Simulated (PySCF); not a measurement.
# SrF (SMILES [F][Sr]) at UPBE/def2-TZVPP (core potential)

Aim: the vertical ionisation energy of SrF at UPBE/def2-TZVPP (core potential), from 2 runs. The job is set up through a Python script.

Program for the calculation: PySCF 2.14.0.

3 further runs of the same task are left out: 1 that didn't finish, 2 set aside as unsound or not needed. Runs told in other sessions of the task aren't counted.

### Step 1. Starting point

SrF: 2 atoms, total charge 0, spin state doublet. SMILES: `[F][Sr]`. Geometry: a GFN2-xTB relaxation, a rough one for these elements and not checked as a minimum.

Bond lengths: F1–Sr2 1.943 Å.

### Step 2. The energy at UPBE/def2-TZVPP (core potential)

The input, run.py:

```python
# SrF
from pyscf import gto, dft

mol = gto.Mole()
mol.atom = [
    ('F', (0.000000, 0.000000, 0.000000)),
    ('Sr', (0.000000, 0.000000, 1.943020)),
]
mol.ecp = {'Sr': 'def2-svp'}
mol.charge = 0
mol.spin = 1
mol.verbose = 3
mol.basis = 'def2-tzvpp'
mol.max_memory = 1860
mol.build()

myscf = dft.UKS(mol, xc='pbe')
myscf.grids.level = 5
myscf.conv_tol = 1e-10
myscf.kernel()
if not myscf.converged:
    myscf = myscf.newton().run(myscf.mo_coeff, myscf.mo_occ)

energy = myscf.e_tot
print('Final energy', energy)
```

On the command line:

```sh
$ OMP_NUM_THREADS=1 python run.py
```

Output:

```text
WARN: HOMO -0.264342218567873 >= LUMO -0.264342218567877

converged SCF energy = -130.55884986317  <S^2> = 0.75024114  2S+1 = 2.0002411
Final energy -130.55884986317048
```

Wall time 7.2 s (1 thread of Arm Neoverse V2, shared host); peak memory 0.34 GiB.

### Step 3. The singlet cation, same level

The input, input.xyz:

```xyz
2
FSr
F      0.000000     0.000000     0.000000
Sr     0.000000     0.000000     1.943020
```

The input, input.py:

```python
from pyscf import gto, dft

mol = gto.Mole()
mol.atom = 'input.xyz'
mol.max_memory = 1860
mol.verbose = 3
mol.spin = 0
mol.charge = 1
mol.basis = 'def2-tzvpp'
mol.ecp = {'Sr': 'def2-svp'}
mol.build()

mf = dft.RKS(mol)
mf.xc = 'pbe'
mf.grids.level = 5
mf.conv_tol = 1e-10
mf.kernel()
if not mf.converged:
    mf = mf.newton().run(mf.mo_coeff, mf.mo_occ)

etot = mf.e_tot
print('Final energy', etot)
```

On the command line:

```sh
$ OMP_NUM_THREADS=1 python input.py
```

Output:

```text
converged SCF energy = -130.36203915327
Final energy -130.36203915326956
```

Run time: 3.9 s. Hardware: 1 thread of Arm Neoverse V2, shared host; peak memory 0.32 GiB.

### Step 4. Results

At UPBE/def2-TZVPP (core potential):

| quantity | value |
| --- | --- |
| doublet SrF: total energy | -130.55885 Eh |
| doublet SrF: dipole moment | 2.66 D |
| doublet SrF: HOMO energy (highest over α and β) | -3.23 eV |
| doublet SrF: LUMO energy (lowest over α and β) | -2.35 eV |
| doublet SrF: ⟨S²⟩ | 0.750 |
| singlet cation: total energy | -130.36204 Eh |
| singlet cation: HOMO energy | -13.00 eV |
| singlet cation: LUMO energy | -7.42 eV |
| singlet cation: HOMO–LUMO gap | 5.58 eV |
| vertical ionisation energy (to the singlet cation) | 5.355 eV |

In words: Removing an electron at fixed nuclei costs 5.36 eV (517 kJ/mol).
